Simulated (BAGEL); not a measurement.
# C2H4OSe (SMILES [SeH]C1CO1): HF/3-21G (density fitting with qzvpp-jkfit)

What is the vertical singlet–triplet gap of C2H4OSe at HF/3-21G (density fitting with qzvpp-jkfit)? 

The calculation is run with BAGEL 1.2.2.

3 further runs of the same task are left out: 3 that didn't finish. Runs told in other sessions of the task aren't counted.

### 1 The structure to begin with

C2H4OSe: 8 atoms, total charge 0, spin state singlet. SMILES: `[SeH]C1CO1`. Geometry: relaxed at PBE0-D4/def2-TZVP. This is one conformer, not always the lowest.

Bond lengths: Se1–C2 1.940 Å, C2–C3 1.458 Å, C2–O4 1.400 Å, C3–O4 1.424 Å, Se1–H5 1.470 Å, C2–H6 1.087 Å, C3–H7 1.087 Å, C3–H8 1.086 Å. Some angles: Se1–C2–C3 121.2°, Se1–C2–O4 113.7°, C3–C2–O4 59.7°, C2–C3–O4 58.1°, C2–O4–C3 62.1°, Se1–C2–H6 114.1°, C3–C2–H6 120.4°, O4–C2–H6 115.6°, C2–Se1–H5 93.9°, C2–C3–H7 119.6°.

### 2 A single-point energy at HF/3-21G (density fitting with qzvpp-jkfit)

Input file job.json:

```json
{ "bagel": [

{
  "title": "molecule",
  "basis": "3-21g",
  "df_basis": "qzvpp-jkfit",
  "angstrom": true,
  "geometry": [
    { "atom": "Se", "xyz": [      -0.171200,       0.715600,       1.828300 ] },
    { "atom": "C", "xyz": [      -0.389800,       0.323200,      -0.058900 ] },
    { "atom": "C", "xyz": [       0.648500,      -0.370400,      -0.811200 ] },
    { "atom": "O", "xyz": [       0.480300,       1.041500,      -0.888300 ] },
    { "atom": "H", "xyz": [      -0.973700,      -0.436300,       2.263100 ] },
    { "atom": "H", "xyz": [      -1.425000,       0.284600,      -0.386800 ] },
    { "atom": "H", "xyz": [       0.383900,      -0.912300,      -1.715700 ] },
    { "atom": "H", "xyz": [       1.539000,      -0.702800,      -0.286500 ] }
  ]
},

{ "title": "hf" },

{ "title": "print", "file": "orbitals.molden", "orbitals": true }

]}
```

The run is started by

```
BAGEL_NUM_THREADS=1 BAGEL job.json > job.out
```

What it wrote:

```text
* using 1 threads per process

  ===============================================================
  ===============================================================

  *** Geometry ***

  { "atom" : "Se", "xyz" : [     -0.323521,      1.352288,      3.454986 ] },
  { "atom" : "C", "xyz" : [     -0.736615,      0.610759,     -0.111305 ] },
  { "atom" : "C", "xyz" : [      1.225487,     -0.699955,     -1.532946 ] },
  { "atom" : "O", "xyz" : [      0.907635,      1.968150,     -1.678644 ] },
  { "atom" : "H", "xyz" : [     -1.840026,     -0.824488,      4.276639 ] },
  { "atom" : "H", "xyz" : [     -2.692860,      0.537816,     -0.730946 ] },
  { "atom" : "H", "xyz" : [      0.725466,     -1.723997,     -3.242203 ] },
  { "atom" : "H", "xyz" : [      2.908289,     -1.328100,     -0.541407 ] },

  Number of auxiliary basis functions:      565

  Since a DF basis is specified, we compute 2- and 3-index integrals:
    o Being stored without compression. Storage requirement is 0.015 GB

  Number of basis functions:       57
  Number of electrons      :       58

    * METHOD: MOLECULE                             0.44

  *** RHF ***

  === Nuclear Repulsion ===
   245.3650545827

      * DIIS with orbital gradients will be used.

  === RHF iteration (3-21g) ===
      0      -2540.37427947          0.01691257           0.10
      1      -2540.43738240          0.01079864           0.10
      2      -2540.46214996          0.00151302           0.10
      3      -2540.46318168          0.00025704           0.10
      4      -2540.46322808          0.00009299           0.10
      5      -2540.46323372          0.00002161           0.10
      6      -2540.46323413          0.00000558           0.10
      7      -2540.46323415          0.00000198           0.10
      8      -2540.46323415          0.00000062           0.10
      9      -2540.46323415          0.00000019           0.10
     10      -2540.46323415          0.00000010           0.10
     11      -2540.46323415          0.00000003           0.10
     12      -2540.46323415          0.00000001           0.10
    * SCF iteration converged.

    * Permanent dipole moment:
           (    0.411675,     1.177334,    -0.028885) a.u.

    * METHOD: HF                                   1.56

    * METHOD: PRINT                                0.01

  ===============================================================
```

Wall time 2.2 s (1 thread of Arm Neoverse N1, shared host); peak memory 0.1 GiB.

### 3 The triplet

Input file job.json:

```json
{ "bagel" : [

{
  "title" : "molecule",
  "basis" : "3-21g",
  "df_basis" : "qzvpp-jkfit",
  "angstrom" : true,
  "geometry" : [
    { "atom" : "Se", "xyz" : [      -0.171200,       0.715600,       1.828300 ] },
    { "atom" : "C", "xyz" : [      -0.389800,       0.323200,      -0.058900 ] },
    { "atom" : "C", "xyz" : [       0.648500,      -0.370400,      -0.811200 ] },
    { "atom" : "O", "xyz" : [       0.480300,       1.041500,      -0.888300 ] },
    { "atom" : "H", "xyz" : [      -0.973700,      -0.436300,       2.263100 ] },
    { "atom" : "H", "xyz" : [      -1.425000,       0.284600,      -0.386800 ] },
    { "atom" : "H", "xyz" : [       0.383900,      -0.912300,      -1.715700 ] },
    { "atom" : "H", "xyz" : [       1.539000,      -0.702800,      -0.286500 ] }
  ]
},

{
  "title" : "uhf",
  "nopen" : 2
},

{
  "title" : "print",
  "file" : "orbitals.molden",
  "orbitals" : true
}

]}
```

The run is started by

```
BAGEL_NUM_THREADS=1 BAGEL job.json > job.out
```

What it wrote:

```text
* using 1 threads per process

  ===============================================================
  ===============================================================

  *** Geometry ***

  { "atom" : "Se", "xyz" : [     -0.323521,      1.352288,      3.454986 ] },
  { "atom" : "C", "xyz" : [     -0.736615,      0.610759,     -0.111305 ] },
  { "atom" : "C", "xyz" : [      1.225487,     -0.699955,     -1.532946 ] },
  { "atom" : "O", "xyz" : [      0.907635,      1.968150,     -1.678644 ] },
  { "atom" : "H", "xyz" : [     -1.840026,     -0.824488,      4.276639 ] },
  { "atom" : "H", "xyz" : [     -2.692860,      0.537816,     -0.730946 ] },
  { "atom" : "H", "xyz" : [      0.725466,     -1.723997,     -3.242203 ] },
  { "atom" : "H", "xyz" : [      2.908289,     -1.328100,     -0.541407 ] },

  Number of auxiliary basis functions:      565

  Since a DF basis is specified, we compute 2- and 3-index integrals:
    o Being stored without compression. Storage requirement is 0.015 GB

  Number of basis functions:       57
  Number of electrons      :       58

    * METHOD: MOLECULE                             0.45

  *** Open-shell HF ***

  === Nuclear Repulsion ===
   245.3650545827

      * DIIS with orbital gradients will be used.

  === UHF iteration (3-21g) ===
      0      -2540.18251061          0.03234485           0.21
      1      -2540.25675421          0.02016323           0.20
      2      -2540.27428817          0.01387943           0.20
      3      -2540.28524218          0.00128398           0.20
      4      -2540.28629014          0.00042608           0.20
      5      -2540.28643519          0.00019870           0.19
      6      -2540.28655066          0.00009643           0.20
      7      -2540.28657935          0.00006887           0.20
      8      -2540.28660504          0.00006002           0.20
      9      -2540.28661821          0.00004695           0.20
     10      -2540.28663735          0.00002932           0.20
     11      -2540.28664530          0.00001996           0.20
     12      -2540.28664900          0.00001070           0.20
     13      -2540.28665059          0.00000619           0.20
     14      -2540.28665142          0.00000376           0.20
     15      -2540.28665165          0.00000262           0.20
     16      -2540.28665177          0.00000114           0.20
     17      -2540.28665177          0.00000058           0.20
     18      -2540.28665177          0.00000040           0.20
     19      -2540.28665177          0.00000025           0.20
     20      -2540.28665177          0.00000013           0.20
     21      -2540.28665177          0.00000007           0.20
     22      -2540.28665177          0.00000005           0.20
     23      -2540.28665177          0.00000004           0.20
     24      -2540.28665177          0.00000002           0.20
     25      -2540.28665177          0.00000001           0.20
     26      -2540.28665177          0.00000001           0.20
    * SCF iteration converged.

    * S^2 (UHF) is 2.0144

    * Permanent dipole moment:
           (    0.374692,     1.007914,    -0.264165) a.u.

    * METHOD: UHF                                  5.63

    * METHOD: PRINT                                0.01

  ===============================================================
```

It took 6.3 s on 1 thread of Arm Neoverse N1, shared host; peak memory 0.1 GiB.

### 4 Outcome

Level: HF/3-21G (density fitting with qzvpp-jkfit).

| quantity | value |
| --- | --- |
| singlet: total energy | -2540.46323 Eh |
| singlet: dipole moment | 3.17 D |
| singlet: HOMO energy | -9.37 eV |
| singlet: LUMO energy | 4.08 eV |
| singlet: HOMO–LUMO gap | 13.45 eV |
| triplet: total energy | -2540.28665 Eh |
| triplet: dipole moment | 2.81 D |
| triplet: ⟨S²⟩ | 2.014 |
| vertical energy of the triplet above the singlet | 4.805 eV |

At this shape the triplet lies 4.81 eV (464 kJ/mol) above the singlet.
